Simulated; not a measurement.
# O on Si(111), H-covered but for one site, underside capped with H: molecular dynamics

Aim: see how the atoms of the slab or sheet move when hot. The start is relaxed first. Runs: 110 steps of 0.5 fs under a Langevin thermostat at 500 K; 160 steps of 0.5 fs at constant energy, with velocities drawn for 750 K. The slab cell is 2×2, and the adsorbate is set down on it by hand.

Method: DFT PBEsol, plane waves, PAW, scalar-relativistic, collinear spin.

## 1. Starting point

The cell holds 24 atoms (H7OSi16): a = 7.679 Å, b = 7.679 Å, c = 17.869 Å, α = 90.00°, β = 90.00°, γ = 60.00°.

As a file:

```xyz
24
Lattice="7.6792 0.0000 0.0000 3.8396 6.6504 0.0000 0.0000 0.0000 17.8688" Properties=species:S:1:pos:R:3 pbc="T T T"
H     1.9198    1.1084    1.0000
H     5.7594    1.1084    1.0000
H     3.8396    4.4336    1.0000
H     7.6792    4.4336    1.0000
Si    1.9198    1.1084    2.5000
Si    5.7594    1.1084    2.5000
Si    3.8396    4.4336    2.5000
Si    7.6792    4.4336    2.5000
Si    0.0000    2.2168    3.2838
Si    3.8396    2.2168    3.2838
Si    1.9198    5.5420    3.2838
Si    5.7594    5.5420    3.2838
Si    0.0000    2.2168    5.6350
Si    3.8396    2.2168    5.6350
Si    1.9198    5.5420    5.6350
Si    5.7594    5.5420    5.6350
Si    0.0000    0.0000    6.4188
Si    3.8396    0.0000    6.4188
Si    1.9198    3.3252    6.4188
Si    5.7594    3.3252    6.4188
H     3.8396    0.0000    7.8688
H     1.9198    3.3252    7.8688
H     5.7594    3.3252    7.8688
O     4.9375    1.6444    7.5588
```

## 2. Preparing the start

The input, input.yaml:

```yaml
accuracy: low
crystal:
  lattice:
    - [7.67918, 0.0, 0.0]
    - [3.83959, 6.650365, 0.0]
    - [0.0, 0.0, 17.868765]
  atoms:
    - { symbol: H, position: [0.1666667, 0.1666667, 0.0559636] }
    - { symbol: H, position: [0.6666667, 0.1666667, 0.0559636] }
    - { symbol: H, position: [0.1666667, 0.6666667, 0.0559636] }
    - { symbol: H, position: [0.6666667, 0.6666667, 0.0559636] }
    - { symbol: Si, position: [0.1666667, 0.1666667, 0.1399089] }
    - { symbol: Si, position: [0.6666667, 0.1666667, 0.1399089] }
    - { symbol: Si, position: [0.1666667, 0.6666667, 0.1399089] }
    - { symbol: Si, position: [0.6666667, 0.6666667, 0.1399089] }
    - { symbol: Si, position: [-0.1666667, 0.3333333, 0.1837706] }
    - { symbol: Si, position: [0.3333333, 0.3333333, 0.1837706] }
    - { symbol: Si, position: [-0.1666667, 0.8333333, 0.1837706] }
    - { symbol: Si, position: [0.3333333, 0.8333333, 0.1837706] }
    - { symbol: Si, position: [-0.1666667, 0.3333333, 0.3153554] }
    - { symbol: Si, position: [0.3333333, 0.3333333, 0.3153554] }
    - { symbol: Si, position: [-0.1666667, 0.8333333, 0.3153554] }
    - { symbol: Si, position: [0.3333333, 0.8333333, 0.3153554] }
    - { symbol: Si, position: [0.0, 0.0, 0.359217] }
    - { symbol: Si, position: [0.5, 0.0, 0.359217] }
    - { symbol: Si, position: [0.0, 0.5, 0.359217] }
    - { symbol: Si, position: [0.5, 0.5, 0.359217] }
    - { symbol: H, position: [0.5, 0.0, 0.4403642] }
    - { symbol: H, position: [0.0, 0.5, 0.4403642] }
    - { symbol: H, position: [0.5, 0.5, 0.4403642] }
    - { symbol: O, position: [0.5193463, 0.2472627, 0.4230155], spin: 1.0 }
magnetization:
  spin_polarized: true
basis:
  ecutwfc: 420.0
kpoints:
  mp_grid: { grid: [2, 2, 1] }
hamiltonian:
  xc: pbesol
  pseudopotentials: { kind: paw, paw: { folder: soft_1 } }
scf:
  occupations: { method: fermi_dirac, width: 0.02 }
  lower_state_search: "off"
relax:
  f_tol: 0.08
  max_steps: 25
  adjacent_minimum: "off"
  constraints: [{ sites: [0, 1, 2, 3, 4, 5, 6, 7] }]
```

Command:

```console
$ dft run input.yaml --threads 2 --pin off --max-ram 5120MiB --backend cpu --events-out ev --progress --plain --runs-dir out
```

Log, cut to the lines that bear on the results:

```text
Warning: <dir> the record states the generating functional pbe (its physics header spells it `PBE`), which answers neither for hamiltonian.xc's functional nor for the pbesol family's — results may be inconsistent (PPs are generated against a specific XC)
[...]
Warning: RAYON_NUM_THREADS=2 ignored (pool sized by the plan → 2); use --threads N
[...]
Pseudopotentials: kind: paw
Pseudopotential: H, paw, valence charge 1, recommended cutoff 420 eV (normal), <dir>
Pseudopotential: Si, paw, valence charge 4, recommended cutoff 420 eV (normal), <dir>
Pseudopotential: O, paw, valence charge 6, recommended cutoff 420 eV (normal), <dir>
Functional definition: PBEsol
[...]
Crystal: 24 atoms, lattice volume = 912.546 Å³
Basis set: ecut = 420 eV, 17813 PW (Γ), exchange–correlation on 108×108×240 points (8 copies of the dense FFT grid, shifted against one another)
[...]
spin=Collinear: LDOS preconditioning applied to the charge; magnetization (m = ρ↑ − ρ↓) channel mixes plain (no charge-response kernel on spin).
[...]
spin-set hold released at iteration 15 (site moments' squared step at or under half its running peak, from the soft ceiling on): the magnetisation degrees of freedom join the quasi-Newton model from the next iteration; the mixer history was flushed
[...]
SCF iter  21: F=-10607.116973 eV  HF=-10607.116973 eV  |F-HF|=2.02e-7  |Δ(HF+E_count)|=   2.09e-6  Δρ=6.77e-6 (↑6.77e-6 ↓6.58e-6)  dr2=3.39e-7  dr2_m=3.43e-7  M=1.497 μB ∫|m|=1.573 μB  ethr=1.61e-9  ⟨swp⟩=1.0  Hψ=1231  notcnv=0
[...]
relax step   1: F+E_penalty+E_count = -10607.11697294 eV  Δ(F+E_penalty+E_count) = +0.000e0 eV  max|allowed force component| = 2.956e0 eV/Å  Δτ_max = 0.0000 Å  (21 SCF iters, dr2 threshold 1.00e-4 eV, accepted)
[...]
Starting moments: Σ|m| = 1 μB on 1 of 24 sites; this step starts from the density that it was given
[...]
```

## 3. The output, continued: start relaxed

The log, continued:

```text
preconditioner: auto → Resta (q_TF=auto, 1.807 Å⁻¹)  ε∞=2.6  [insulator: Δε(μ)=0.132 eV  Ē_g=8.296 eV  σ=0.020 eV  W_gap=0.93  n_scr=94 (ndim 8)  ℏωp=10.6 eV  f_vac=0.512  D(μ)=0.97/eV (n_scr^D=2)  ε∞_Penn≈2.6  vacuum switching on, ρ_ref=5.0e-3 e/Å³]
spin=Collinear: Resta preconditioning applied to the charge; magnetization (m = ρ↑ − ρ↓) channel mixes plain (no charge-response kernel on spin).
relax step   2: F+E_penalty+E_count = -10608.24653618 eV  Δ(F+E_penalty+E_count) = -1.130e0 eV  max|allowed force component| = 3.393e0 eV/Å  Δτ_max = 0.1950 Å  (9 SCF iters, dr2 threshold 1.00e-4 eV, accepted)
preconditioner: auto → Resta (q_TF=auto, 1.807 Å⁻¹)  ε∞=2.6  [insulator: Δε(μ)=0.353 eV  Ē_g=8.361 eV  σ=0.020 eV  W_gap=1.00  n_scr=94 (ndim 8)  ℏωp=10.6 eV  f_vac=0.513  D(μ)=0.00/eV (n_scr^D=0)  ε∞_Penn≈2.6  vacuum switching on, ρ_ref=5.1e-3 e/Å³]
spin=Collinear: Resta preconditioning applied to the charge; magnetization (m = ρ↑ − ρ↓) channel mixes plain (no charge-response kernel on spin).
relax step   3: F+E_penalty+E_count = -10609.10247036 eV  Δ(F+E_penalty+E_count) = -8.559e-1 eV  max|allowed force component| = 2.650e0 eV/Å  Δτ_max = 0.1950 Å  (8 SCF iters, dr2 threshold 1.00e-4 eV, accepted)
preconditioner: auto → Resta (q_TF=auto, 1.807 Å⁻¹)  ε∞=2.6  [insulator: Δε(μ)=0.355 eV  Ē_g=8.446 eV  σ=0.020 eV  W_gap=1.00  n_scr=94 (ndim 8)  ℏωp=10.6 eV  f_vac=0.513  D(μ)=0.00/eV (n_scr^D=0)  ε∞_Penn≈2.6  vacuum switching on, ρ_ref=5.2e-3 e/Å³]
spin=Collinear: Resta preconditioning applied to the charge; magnetization (m = ρ↑ − ρ↓) channel mixes plain (no charge-response kernel on spin).
relax step   4: F+E_penalty+E_count = -10609.58318957 eV  Δ(F+E_penalty+E_count) = -4.807e-1 eV  max|allowed force component| = 1.103e0 eV/Å  Δτ_max = 0.1950 Å  (8 SCF iters, dr2 threshold 1.00e-4 eV, accepted)
preconditioner: auto → Resta (q_TF=auto, 1.807 Å⁻¹)  ε∞=2.6  [insulator: Δε(μ)=0.416 eV  Ē_g=8.488 eV  σ=0.020 eV  W_gap=1.00  n_scr=94 (ndim 8)  ℏωp=10.6 eV  f_vac=0.516  D(μ)=0.00/eV (n_scr^D=0)  ε∞_Penn≈2.6  vacuum switching on, ρ_ref=5.2e-3 e/Å³]
spin=Collinear: Resta preconditioning applied to the charge; magnetization (m = ρ↑ − ρ↓) channel mixes plain (no charge-response kernel on spin).
relax step   5: F+E_penalty+E_count = -10609.98222031 eV  Δ(F+E_penalty+E_count) = -3.990e-1 eV  max|allowed force component| = 1.186e0 eV/Å  Δτ_max = 0.2000 Å  (8 SCF iters, dr2 threshold 1.00e-4 eV, accepted)
preconditioner: auto → Resta (q_TF=auto, 1.807 Å⁻¹)  ε∞=2.6  [insulator: Δε(μ)=0.621 eV  Ē_g=8.530 eV  σ=0.020 eV  W_gap=1.00  n_scr=94 (ndim 8)  ℏωp=10.6 eV  f_vac=0.517  D(μ)=0.00/eV (n_scr^D=0)  ε∞_Penn≈2.6  vacuum switching on, ρ_ref=5.3e-3 e/Å³]
spin=Collinear: Resta preconditioning applied to the charge; magnetization (m = ρ↑ − ρ↓) channel mixes plain (no charge-response kernel on spin).
relax step   6: F+E_penalty+E_count = -10610.64535383 eV  Δ(F+E_penalty+E_count) = -6.631e-1 eV  max|allowed force component| = 1.552e0 eV/Å  Δτ_max = 0.2000 Å  (8 SCF iters, dr2 threshold 1.00e-4 eV, accepted)
preconditioner: auto → Resta (q_TF=auto, 1.807 Å⁻¹)  ε∞=2.6  [insulator: Δε(μ)=0.627 eV  Ē_g=8.529 eV  σ=0.020 eV  W_gap=1.00  n_scr=94 (ndim 8)  ℏωp=10.6 eV  f_vac=0.517  D(μ)=0.00/eV (n_scr^D=0)  ε∞_Penn≈2.6  vacuum switching on, ρ_ref=5.3e-3 e/Å³]
spin=Collinear: Resta preconditioning applied to the charge; magnetization (m = ρ↑ − ρ↓) channel mixes plain (no charge-response kernel on spin).
relax step   7: F+E_penalty+E_count = -10611.31914112 eV  Δ(F+E_penalty+E_count) = -6.738e-1 eV  max|allowed force component| = 8.274e-1 eV/Å  Δτ_max = 0.1988 Å  (7 SCF iters, dr2 threshold 1.00e-4 eV, accepted)
preconditioner: auto → Resta (q_TF=auto, 1.807 Å⁻¹)  ε∞=2.6  [insulator: Δε(μ)=0.629 eV  Ē_g=8.539 eV  σ=0.020 eV  W_gap=1.00  n_scr=94 (ndim 8)  ℏωp=10.6 eV  f_vac=0.518  D(μ)=0.00/eV (n_scr^D=0)  ε∞_Penn≈2.6  vacuum switching on, ρ_ref=5.3e-3 e/Å³]
spin=Collinear: Resta preconditioning applied to the charge; magnetization (m = ρ↑ − ρ↓) channel mixes plain (no charge-response kernel on spin).
relax step   8: F+E_penalty+E_count = -10611.48703091 eV  Δ(F+E_penalty+E_count) = -1.679e-1 eV  max|allowed force component| = 4.601e-1 eV/Å  Δτ_max = 0.1948 Å  (8 SCF iters, dr2 threshold 1.00e-4 eV, accepted)
preconditioner: auto → Resta (q_TF=auto, 1.807 Å⁻¹)  ε∞=2.6  [insulator: Δε(μ)=0.637 eV  Ē_g=8.545 eV  σ=0.020 eV  W_gap=1.00  n_scr=94 (ndim 8)  ℏωp=10.6 eV  f_vac=0.518  D(μ)=0.00/eV (n_scr^D=0)  ε∞_Penn≈2.6  vacuum switching on, ρ_ref=5.3e-3 e/Å³]
spin=Collinear: Resta preconditioning applied to the charge; magnetization (m = ρ↑ − ρ↓) channel mixes plain (no charge-response kernel on spin).
relax step   9: F+E_penalty+E_count = -10611.51875936 eV  Δ(F+E_penalty+E_count) = -3.173e-2 eV  max|allowed force component| = 2.618e-1 eV/Å  Δτ_max = 0.1547 Å  (8 SCF iters, dr2 threshold 6.01e-5 eV, accepted)
preconditioner: auto → Resta (q_TF=auto, 1.807 Å⁻¹)  ε∞=2.6  [insulator: Δε(μ)=0.657 eV  Ē_g=8.544 eV  σ=0.020 eV  W_gap=1.00  n_scr=94 (ndim 8)  ℏωp=10.6 eV  f_vac=0.517  D(μ)=0.00/eV (n_scr^D=0)  ε∞_Penn≈2.6  vacuum switching on, ρ_ref=5.3e-3 e/Å³]
spin=Collinear: Resta preconditioning applied to the charge; magnetization (m = ρ↑ − ρ↓) channel mixes plain (no charge-response kernel on spin).
relax step  10: F+E_penalty+E_count = -10611.53258852 eV  Δ(F+E_penalty+E_count) = -1.383e-2 eV  max|allowed force component| = 1.471e-1 eV/Å  Δτ_max = 0.1026 Å  (8 SCF iters, dr2 threshold 2.12e-5 eV, accepted)
preconditioner: auto → Resta (q_TF=auto, 1.807 Å⁻¹)  ε∞=2.6  [insulator: Δε(μ)=0.658 eV  Ē_g=8.539 eV  σ=0.020 eV  W_gap=1.00  n_scr=94 (ndim 8)  ℏωp=10.6 eV  f_vac=0.517  D(μ)=0.00/eV (n_scr^D=0)  ε∞_Penn≈2.6  vacuum switching on, ρ_ref=5.3e-3 e/Å³]
spin=Collinear: Resta preconditioning applied to the charge; magnetization (m = ρ↑ − ρ↓) channel mixes plain (no charge-response kernel on spin).
relax step  11: F+E_penalty+E_count = -10611.53520309 eV  Δ(F+E_penalty+E_count) = -2.615e-3 eV  max|allowed force component| = 7.297e-2 eV/Å  Δτ_max = 0.0228 Å  (7 SCF iters, dr2 threshold 6.83e-6 eV, accepted)
preconditioner: auto → Resta (q_TF=auto, 1.807 Å⁻¹)  ε∞=2.6  [insulator: Δε(μ)=0.656 eV  Ē_g=8.538 eV  σ=0.020 eV  W_gap=1.00  n_scr=94 (ndim 8)  ℏωp=10.6 eV  f_vac=0.517  D(μ)=0.00/eV (n_scr^D=0)  ε∞_Penn≈2.6  vacuum switching on, ρ_ref=5.3e-3 e/Å³]
spin=Collinear: Resta preconditioning applied to the charge; magnetization (m = ρ↑ − ρ↓) channel mixes plain (no charge-response kernel on spin).
relax step  12: F+E_penalty+E_count = -10611.53520310 eV  Δ(F+E_penalty+E_count) = -1.443e-8 eV  max|allowed force component| = 7.295e-2 eV/Å  Δτ_max = 0.0000 Å  (4 SCF iters, accepted)
Magnetization: 1.0000 μB (39.0000 up, 38.0000 down)
Absolute magnetization: 1.0812 μB (∫|ρ↑−ρ↓|, with the PAW one-centre terms)
Spin contamination: 0.0041 ħ² per cell (⟨S²⟩ above its minimum at these occupations)
Per-site moments (μB) at R_I (Å): [(0.001001824334624527, 0.6187495209037313), (0.0008148862584821207, 0.6187495209037313), (0.0014164873209844202, 0.6187495209037313), (0.008854368884284215, 0.6187495209037313), (-0.00019959921123767268, 0.6187495209037313), (-0.00021206966865837772, 0.6187495209037313), (-0.00020058912640057568, 0.6187495209037313), (0.006145002289431888, 0.6187495209037313), (0.020082204768474426, 0.9581022696314458), (0.0012146621584453363, 0.9699206471341412), (0.02103064119602795, 0.9643887443456708), (0.019905169842747487, 0.9556554789358012), (0.009184456412752407, 0.9546063864482193), (-7.567212018705982e-5, 0.688822974692253), (0.009505115355171056, 0.9583997869975207), (0.006626387666767784, 0.9536889781391877), (0.2269368898986823, 0.9583997869975207), (0.0005684177286551524, 0.6206086207593858), (0.0004386813967415665, 0.6211741676822324), (0.00026417073101108726, 0.6201634294552927), (-3.344958578529173e-5, 0.6206086207593858), (-0.00015631248086652103, 0.6211741676822324), (0.0005235891162429338, 0.6201634294552927), (0.001221127293369354, 0.6798546475493522)]
Free energy (F): -10611.535203 eV
Harris-Foulkes:  -10611.535203 eV  (|F-HF|=4.73e-11)
Internal energy: -10611.535203 eV  (E = F + TS)
E sigma→0 (E₀):  -10611.535203 eV
Entropy (-TS):   -0.000000 eV (-0.000 meV/atom)
Fermi energy:    -0.635262 eV
--- Per-component energies (eV) ---
  E_band       = -470.748848
  E_kinetic    = 916.012812
  E_local      = -13077.071102  (includes V_loc(G=0)·N_el)
  E_nonlocal   = 425.640007
  E_hartree    = 6135.899603
  E_xc         = -1023.932236
  E_vxc        = -931.382879  (∫ρ·V_xc dr)
  E_paw        = -8126.760489  (= ΣΔE_a)
  E_vpaw       = -75.741748  (= ΣTr[D̂ρ^β])
[...]
  E_aug_tail   = -0.005204  (compensation charges beyond the density's cutoff)
  E_ewald      = 4138.141147
  E_core_change = 0.540259  (= ΣΔE_core)
  E_smearing   = -0.000000  (= −TS)
  E_closure    = -0.000000  (closes the sum)
  Σ components = -10611.535203   (vs F -10611.535203, Δ=0.00e0)
--- Forces (eV/Å), atoms counted from 1 ---
  atom   1  H      0.10024638     0.02230744    -0.11026139
  atom   2  H     -0.04574339     0.01917921    -0.10708956
  atom   3  H     -0.09942347    -0.07162973    -0.12212244
  atom   4  H     -0.01492319     0.02621352    -0.14982624
  atom   5  Si     0.22019378     0.07978650     0.29134258
  atom   6  Si    -0.10383691    -0.00721635     0.16399293
  atom   7  Si    -0.08808284    -0.12315834     0.10361041
  atom   8  Si     0.03242452     0.05345714    -0.07401109
  atom   9  Si     0.01231260     0.00181884     0.00236192
  atom  10  Si    -0.01136065    -0.00190741     0.01106955
  atom  11  Si    -0.00310722    -0.00649552    -0.00334940
  atom  12  Si    -0.00242060     0.00327978     0.00726535
  atom  13  Si    -0.01150251    -0.00155069     0.01692239
  atom  14  Si     0.01197308    -0.01448463    -0.00568891
  atom  15  Si     0.00608563     0.00711556     0.01408860
  atom  16  Si     0.00996367    -0.00873774    -0.00765066
  atom  17  Si     0.01134935    -0.00078165     0.00011866
  atom  18  Si    -0.00737759    -0.00039696    -0.02245105
  atom  19  Si    -0.00055385    -0.00124799     0.00053890
  atom  20  Si    -0.07295327    -0.03392441     0.01636975
  atom  21  H     -0.00438933    -0.00105015     0.00993470
  atom  22  H     -0.00054964    -0.00410952    -0.01051241
  atom  23  H      0.00058594     0.00167318     0.00185833
  atom  24  O      0.06108928     0.06185766    -0.02651715
  max |Σ_I F_I| component: 6.22e-6 eV/Å
--- Relaxed structure (12 steps of the walk, 12 accepted, 0 SCFs on fresh bases) ---
  F+E_penalty+E_count = -10611.53520310 eV   max|allowed force component| = 7.295e-2 eV/Å
  atoms:
    - { symbol: H, position: [0.16666669999999995, 0.16666670000000003, 0.0559636] }
    - { symbol: H, position: [0.6666667, 0.16666670000000003, 0.0559636] }
    - { symbol: H, position: [0.1666667, 0.6666667000000001, 0.0559636] }
    - { symbol: H, position: [0.6666667, 0.6666667000000001, 0.0559636] }
    - { symbol: Si, position: [0.16666669999999995, 0.16666670000000003, 0.1399089] }
    - { symbol: Si, position: [0.6666667, 0.16666670000000003, 0.1399089] }
    - { symbol: Si, position: [0.1666667, 0.6666667000000001, 0.1399089] }
    - { symbol: Si, position: [0.6666667, 0.6666667000000001, 0.1399089] }
    - { symbol: Si, position: [-0.1667182540172577, 0.3336731959683338, 0.18005473711712033] }
    - { symbol: Si, position: [0.3355734290803144, 0.33477233165917886, 0.18605792860422718] }
    - { symbol: Si, position: [-0.1674002113829228, 0.8337421142171442, 0.18192672028815657] }
    - { symbol: Si, position: [0.3323744914260359, 0.8320654843523889, 0.18020933399631278] }
    - { symbol: Si, position: [-0.16046087628096825, 0.3384729852448774, 0.3099742424749053] }
    - { symbol: Si, position: [0.32227976334261416, 0.31277858012243953, 0.3192724835721224] }
    - { symbol: Si, position: [-0.18470732009932989, 0.8394412279363772, 0.3129195767739674] }
    - { symbol: Si, position: [0.31231163651223365, 0.8213872231223399, 0.30992478618871555] }
    - { symbol: Si, position: [-0.018385351766749332, 0.006982160892263223, 0.3512191923716387] }
    - { symbol: Si, position: [0.481373538611572, -0.02107429796664004, 0.3541900948034929] }
    - { symbol: Si, position: [-0.006118999974362854, 0.5091206527133929, 0.3561532952595414] }
    - { symbol: Si, position: [0.533436374813302, 0.5240301757135616, 0.36996620111633394] }
    - { symbol: H, position: [0.4848367400471707, -0.022504239680541924, 0.4383776514394574] }
    - { symbol: H, position: [-0.01606909550316757, 0.5056195786152363, 0.44026730460495955] }
    - { symbol: H, position: [0.5710952127634221, 0.5813491771911871, 0.4462005746812242] }
    - { symbol: O, position: [0.45176197697617326, 0.36414348451779777, 0.38189245010021006] }
```

Wall time 3.2 min (2 threads of Arm Neoverse V1, shared host); peak memory 1.4 GiB.

Step by step:

| step | energy from step 1 (eV/cell) | largest force component (eV/Å) |
| --- | --- | --- |
| 1 | 0.0000 | 2.9561 |
| 2 | -1.1296 | 3.3925 |
| 3 | -1.9855 | 2.6502 |
| 4 | -2.4662 | 1.1025 |
| 5 | -2.8652 | 1.1861 |
| 6 | -3.5284 | 1.5525 |
| 7 | -4.2022 | 0.8274 |
| 8 | -4.3701 | 0.4601 |
| 9 | -4.4018 | 0.2618 |
| 10 | -4.4156 | 0.1471 |
| 11 | -4.4182 | 0.0730 |
| 12 | -4.4182 | 0.0730 |

Step 1 is the start. Step 12 solves the same geometry again. 8 atoms are held fixed.

Largest move: O24, 1.07 Å.

(Continued in part 2 of 3.)
